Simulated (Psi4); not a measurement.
# SiHOF2 (SMILES O[Si](F)F): USCAN/cc-pVQZ-F12 (density fitting, sweep point 3), part 2 of 2

Psi4 1.11. The steps go on from the part before.

## Step 3: The singlet cation, same level

Contents of job.dat:

```
memory 1.6 GB

molecule {
  1 1
  O      0.27363234     2.05583305    -0.40459036
  Si    -0.16421720    -0.69126182     0.90442292
  F      2.57399595    -1.76500420     1.45981343
  F     -1.50611172    -2.59138143    -1.00344457
  H     -1.17748835     2.99181440    -0.95620142
  units au
  symmetry c1
}

set {
  puream true
  scf_type df
  dft_radial_points 99
  dft_spherical_points 590
}

E, wfn = energy("scan/cc-pVQZ-F12", return_wfn=True)
```

Started as:

```sh
psi4 job.dat job.out -n 1
```

job.out:

```text
Psi4 1.11 release

   => Loading Basis Set <=

    Name: CC-PVQZ-F12
    Role: ORBITAL
    Keyword: BASIS

         ---------------------------------------------------------
                                   SCF
                              RKS Reference
                        1 Threads,   1525 MiB Core
         ---------------------------------------------------------

  ==> Geometry <==

    Molecular point group: c1
    Full point group: C1

    Geometry (in Bohr), charge = 1, multiplicity = 1:

       Center              X                  Y                   Z               Mass
    ------------   -----------------  -----------------  -----------------  -----------------
         O            0.046051849988     2.853717680791    -0.724418142357    15.994914619570
         SI          -0.391797690012     0.106622810791     0.584595137643    27.976926534650
         F            2.346415459988    -0.967119569209     1.139985647643    18.998403162730
         F           -1.733692210012    -1.793496799209    -1.323272352357    18.998403162730
         H           -1.405068840012     3.789699030791    -1.276029202357     1.007825032230

  Running in c1 symmetry.

  Rotational constants: A =      0.24901  B =      0.24162  C =      0.13434 [cm^-1]
  Rotational constants: A =   7465.23795  B =   7243.60534  C =   4027.49438 [MHz]
  Nuclear repulsion =  177.109287805460980

  Charge       = 1
  Multiplicity = 1
  Electrons    = 40
  Nalpha       = 20
  Nbeta        = 20

  ==> Algorithm <==

  SCF Algorithm Type is DF.
  DIIS enabled.
  MOM disabled.
  Fractional occupation disabled.
  Guess Type is SAD.
  Energy threshold   = 1.00e-06
  Density threshold  = 1.00e-06
  Integral threshold = 1.00e-12

  ==> Primary Basis <==

  Basis Set: CC-PVQZ-F12
    Blend: CC-PVQZ-F12
    Number of shells: 107
    Number of basis functions: 391
    Number of Cartesian functions: 497
    Spherical Harmonics?: true
    Max angular momentum: 4

  ==> DFT Potential <==

   => LibXC <=

    Version 7.1.2

   => Composite Functional: SCAN <=

    Deriv               =              1
    GGA                 =           TRUE
    Meta                =           TRUE

    Exchange Hybrid     =          FALSE
    MP2 Hybrid          =          FALSE

   => Exchange Functionals <=

    1.0000   XC_MGGA_X_SCAN

   => Correlation Functionals <=

    1.0000   XC_MGGA_C_SCAN

   => LibXC Density Thresholds  <==

    XC_MGGA_C_SCAN:  1.00E-15
    XC_MGGA_X_SCAN:  1.00E-15

   => Molecular Quadrature <=

    Radial Scheme          =       TREUTLER
    Pruning Scheme         =           NONE
    Nuclear Scheme         =       TREUTLER

    Blocking Scheme        =         OCTREE
    BS radius alpha        =              1
    Pruning alpha          =              1
    Radial Points          =             99
    Spherical Points       =            590
    Total Points           =         284548
    Total Blocks           =           2115
    Max Points             =            256
    Max Functions          =            358
    Weights Tolerance      =       1.00E-15

   => Loading Basis Set <=

    Name: (CC-PVQZ-F12 AUX)
    Role: JKFIT
    Keyword: DF_BASIS_SCF

  ==> Integral Setup <==

  DFHelper Memory: AOs need 0.806 GiB; user supplied 0.806 GiB.
  SCF_SUBTYPE=INCORE selected. In-core MEM_DF algorithm will be used.
  Using in-core AOs.

  ==> MemDFJK: Density-Fitted J/K Matrices <==

    J tasked:                   Yes
    K tasked:                    No
    wK tasked:                   No
    Memory [MiB]:               825
    Algorithm:                 Core
    Schwarz Cutoff:           1E-12
    Mask sparsity (%):       5.3166
    Fitting Condition:        1E-10

   => Auxiliary Basis Set <=

  Basis Set: (CC-PVQZ-F12 AUX)
    Blend: CC-PV5Z-JKFIT
    Number of shells: 156
    Number of basis functions: 702
    Number of Cartesian functions: 1021
    Spherical Harmonics?: true
    Max angular momentum: 6

  Cached 5.6% of DFT collocation blocks in 0.308 [GiB].

  Minimum eigenvalue in the overlap matrix is 9.4667046610E-06.
  Reciprocal condition number of the overlap matrix is 9.9279717328E-07.
    Using symmetric orthogonalization.

  ==> Pre-Iterations <==

  SCF Guess: Superposition of Atomic Densities via on-the-fly atomic UHF (no occupation information).

   -------------------------
    Irrep   Nso     Nmo
   -------------------------
     A        391     391
   -------------------------
    Total     391     391
   -------------------------

  ==> Iterations <==

                           Total Energy        Delta E     RMS |[F,P]|

   @DF-RKS iter SAD:  -564.67650989384663   -5.64677e+02   0.00000e+00
   @DF-RKS iter   1:  -564.61106513775576    6.54448e-02   2.33570e-03 ADIIS/DIIS
   @DF-RKS iter   2:  -562.52691601366257    2.08415e+00   5.38097e-03 ADIIS/DIIS
   @DF-RKS iter   3:  -564.79947549845656   -2.27256e+00   1.19105e-03 ADIIS/DIIS
   @DF-RKS iter   4:  -564.86746409785439   -6.79886e-02   6.34972e-04 ADIIS/DIIS
   @DF-RKS iter   5:  -564.88532662946284   -1.78625e-02   1.73053e-04 ADIIS/DIIS
   @DF-RKS iter   6:  -564.88660980273482   -1.28317e-03   5.05577e-05 DIIS
   @DF-RKS iter   7:  -564.88673040539391   -1.20603e-04   2.84921e-05 DIIS
   @DF-RKS iter   8:  -564.88676781720324   -3.74118e-05   7.99759e-06 DIIS
   @DF-RKS iter   9:  -564.88677092164266   -3.10444e-06   8.18498e-07 DIIS
   @DF-RKS iter  10:  -564.88677095775938   -3.61167e-08   2.75663e-07 DIIS
  Energy and wave function converged.

  ==> Post-Iterations <==

   Electrons on quadrature grid:
      Ntotal   =   40.0000002330 ; deviation = 2.330e-07

    Orbital Energies [Eh]
    ---------------------

    Doubly Occupied:

       1A    -66.255698     2A    -24.768805     3A    -24.765271
       4A    -19.267992     5A     -5.613988     6A     -3.961880
       7A     -3.955247     8A     -3.954002     9A     -1.441716
      10A     -1.423503    11A     -1.276704    12A     -0.826219
      13A     -0.760491    14A     -0.726894    15A     -0.695557
      16A     -0.678606    17A     -0.662932    18A     -0.651198
      19A     -0.638143    20A     -0.600768

    Virtual:

      21A     -0.471993    22A     -0.231716    23A     -0.213007
      24A     -0.180738    25A     -0.123780    26A     -0.108361
      27A     -0.081282    28A     -0.068645    29A     -0.066080
      30A     -0.047355    31A     -0.043459    32A     -0.039446
      33A     -0.034474    34A     -0.012851    35A      0.005154
      36A      0.011212    37A      0.014120    38A      0.026234
      39A      0.037131    40A      0.046474    41A      0.049349
      42A      0.056366    43A      0.067988    44A      0.074223
      45A      0.084997    46A      0.095984    47A      0.132052
      48A      0.166989    49A      0.178999    50A      0.196738
      51A      0.217838    52A      0.238502    53A      0.249327
      54A      0.267084    55A      0.300771    56A      0.315389
      57A      0.343047    58A      0.358829    59A      0.373527
      60A      0.377145    61A      0.384526    62A      0.393106
      63A      0.408832    64A      0.413873    65A      0.423141
      66A      0.443133    67A      0.466724    68A      0.479549
      69A      0.488961    70A      0.490682    71A      0.511538
      72A      0.535506    73A      0.545106    74A      0.579761
      75A      0.598826    76A      0.621332    77A      0.639521
      78A      0.650732    79A      0.671445    80A      0.724799
      81A      0.734574    82A      0.771140    83A      0.805793
      84A      0.826513    85A      0.853180    86A      0.863528
      87A      0.898801    88A      0.925238    89A      0.986103
      90A      0.990775    91A      1.013427    92A      1.041510
      93A      1.052709    94A      1.072874    95A      1.091731
      96A      1.128897    97A      1.138759    98A      1.146525
      99A      1.162048   100A      1.174611   101A      1.192304
     102A      1.208709   103A      1.219505   104A      1.237230
     105A      1.254661   106A      1.298435   107A      1.307364
     108A      1.343311   109A      1.361467   110A      1.377441
     111A      1.395356   112A      1.412458   113A      1.428692
     114A      1.450478   115A      1.482645   116A      1.498516
     117A      1.518245   118A      1.533349   119A      1.560595
     120A      1.578662   121A      1.643619   122A      1.702342
     123A      1.726369   124A      1.744323   125A      1.760622
     126A      1.821109   127A      1.876381   128A      1.896252
     129A      1.942670   130A      1.966848   131A      2.016693
     132A      2.025106   133A      2.049421   134A      2.080776
     135A      2.092839   136A      2.105347   137A      2.116061
     138A      2.125906   139A      2.180006   140A      2.194470
     141A      2.229654   142A      2.236759   143A      2.259215
     144A      2.261413   145A      2.296064   146A      2.356797
     147A      2.381475   148A      2.388073   149A      2.409427
     150A      2.433053   151A      2.451303   152A      2.488362
     153A      2.535599   154A      2.543217   155A      2.601118
     156A      2.610942   157A      2.668222   158A      2.728771
     159A      2.742695   160A      2.763404   161A      2.782573
     162A      2.830207   163A      2.853876   164A      2.889611
     165A      2.946036   166A      2.990369   167A      2.998285
     168A      3.035461   169A      3.081663   170A      3.094664
     171A      3.118524   172A      3.156576   173A      3.191688
     174A      3.195108   175A      3.238683   176A      3.257009
     177A      3.276695   178A      3.293008   179A      3.379260
     180A      3.433047   181A      3.462381   182A      3.482312
     183A      3.486061   184A      3.523707   185A      3.525940
     186A      3.553087   187A      3.580531   188A      3.586909
     189A      3.601835   190A      3.608230   191A      3.652506
     192A      3.667562   193A      3.694775   194A      3.711117
     195A      3.717728   196A      3.740104   197A      3.761104
     198A      3.776262   199A      3.782798   200A      3.803321
     201A      3.830251   202A      3.864621   203A      3.906563
     204A      3.932144   205A      4.003927   206A      4.009984
     207A      4.055076   208A      4.097255   209A      4.166199
     210A      4.229298   211A      4.260783   212A      4.283765
     213A      4.362796   214A      4.403670   215A      4.471921
     216A      4.516668   217A      4.526583   218A      4.535513
     219A      4.589684   220A      4.659464   221A      4.709564
     222A      4.742750   223A      4.760560   224A      4.830682
     225A      4.839241   226A      4.885024   227A      4.995195
     228A      5.061008   229A      5.076899   230A      5.156629
     231A      5.223113   232A      5.321118   233A      5.347234
     234A      5.412728   235A      5.442405   236A      5.549995
     237A      5.596723   238A      5.663395   239A      5.669474
     240A      5.736440   241A      5.820283   242A      5.859937
     243A      5.910292   244A      5.963738   245A      5.987946
     246A      6.089371   247A      6.171012   248A      6.206800
     249A      6.251355   250A      6.328422   251A      6.376947
     252A      6.532943   253A      6.768600   254A      6.792166
     255A      6.857343   256A      6.867441   257A      6.878693
     258A      6.896308   259A      6.924426   260A      6.999013
     261A      7.017221   262A      7.084737   263A      7.154446
     264A      7.214319   265A      7.234375   266A      7.289977
     267A      7.560832   268A      7.626053   269A      7.635170
     270A      7.724687   271A      7.825716   272A      7.942179
     273A      7.956841   274A      8.810144   275A      8.821958
     276A      8.865567   277A      8.896850   278A      8.949560
     279A      9.038363   280A      9.089715   281A      9.196026
     282A      9.328519   283A      9.575656   284A      9.692717
     285A      9.851726   286A     10.189138   287A     10.254893
     288A     10.263080   289A     10.290459   290A     10.344195
     291A     10.417542   292A     10.488560   293A     10.511286
     294A     10.556778   295A     10.650296   296A     10.821589
     297A     10.872169   298A     10.938950   299A     11.035475
     300A     11.062771   301A     11.567700   302A     11.576248
     303A     11.579437   304A     11.586482   305A     11.639028
     306A     11.650887   307A     11.674011   308A     11.688393
     309A     11.746896   310A     11.820744   311A     11.849060
     312A     11.853054   313A     11.859752   314A     11.870285
     315A     11.898887   316A     11.901919   317A     11.926091
     318A     11.933670   319A     11.942520   320A     12.473300
     321A     12.749124   322A     13.165116   323A     13.302971
     324A     13.363703   325A     13.443530   326A     14.125633
     327A     14.767588   328A     15.794416   329A     15.824300
     330A     15.999011   331A     16.028764   332A     16.176638
     333A     16.273038   334A     16.423965   335A     16.483945
     336A     16.507798   337A     16.674002   338A     16.752564
     339A     17.432463   340A     17.549218   341A     17.698923
     342A     17.771307   343A     17.790479   344A     17.867761
     345A     18.340787   346A     18.568559   347A     20.110313
     348A     20.148934   349A     20.162199   350A     20.186764
     351A     20.260150   352A     20.297230   353A     20.303169
     354A     20.350510   355A     20.472472   356A     20.537402
     357A     20.564842   358A     20.610220   359A     20.617643
     360A     20.687385   361A     27.270891   362A     27.300972
     363A     27.570628   364A     27.849138   365A     28.634542
     366A     31.399319   367A     31.431755   368A     31.437674
     369A     31.487145   370A     31.581015   371A     31.595904
     372A     31.633492   373A     31.676082   374A     31.908657
     375A     31.932324   376A     44.911771   377A     45.551594
     378A     46.290805   379A     49.144245   380A     55.418894
     381A     55.441697   382A     55.580677   383A     55.651513
     384A     56.308562   385A     56.416878   386A     57.362406
     387A     57.907061   388A     57.990011   389A     61.832732
     390A     76.491983   391A     76.530009

    Final Occupation by Irrep:
              A
    DOCC [    20 ]
    NA   [    20 ]
    NB   [    20 ]

  @DF-RKS Final Energy:  -564.88677095775938

   => Energetics <=

    Nuclear Repulsion Energy =            177.1092878054609798
    One-Electron Energy =               -1125.7509770677129382
    Two-Electron Energy =                 434.3314723649800158
    DFT Exchange-Correlation Energy =     -50.5765540604874815
    Empirical Dispersion Energy =           0.0000000000000000
    VV10 Nonlocal Energy =                  0.0000000000000000
    Total Energy =                       -564.8867709577593814

Computation Completed

Properties will be evaluated at   0.000000,   0.000000,   0.000000 [a0]

Properties computed using the SCF density matrix

 Multipole Moments:

 ------------------------------------------------------------------------------------
     Multipole            Electronic (a.u.)      Nuclear  (a.u.)        Total (a.u.)
 ------------------------------------------------------------------------------------

 L = 1.  Multiply by 2.5417464519 to convert [e a0] to [Debye]
 Dipole X            :         -0.3013051           -1.0073125           -1.3086175
 Dipole Y            :         -2.2775404            3.2666125            0.9890721
 Dipole Z            :          1.3566337           -0.5366228            0.8200109
 Magnitude           :                                                    1.8338924

 ------------------------------------------------------------------------------------

	total time  =        147 seconds =       2.45 minutes

    Psi4 run time: 0:02:27.32
```

It took 2.5 min on 1 thread of Intel Xeon Platinum 8488C (Sapphire Rapids), shared host; peak memory 1.6 GiB.

## Step 4: Results

What follows sums up all 2 parts.

At USCAN/cc-pVQZ-F12 (density fitting, sweep point 3):

| quantity | value |
| --- | --- |
| doublet SiHOF2: total energy | -565.24598 Eh |
| doublet SiHOF2: dipole moment | 2.30 D |
| doublet SiHOF2: HOMO energy (highest over α and β) | -6.21 eV |
| doublet SiHOF2: LUMO energy (lowest over α and β) | -3.34 eV |
| doublet SiHOF2: ⟨S²⟩ | 0.752 |
| singlet cation: total energy | -564.88677 Eh |
| singlet cation: HOMO energy | -16.35 eV |
| singlet cation: LUMO energy | -12.84 eV |
| singlet cation: HOMO–LUMO gap | 3.50 eV |
| vertical ionisation energy (to the singlet cation) | 9.775 eV |

What this shows: Removing an electron at fixed nuclei costs 9.77 eV (943 kJ/mol). 
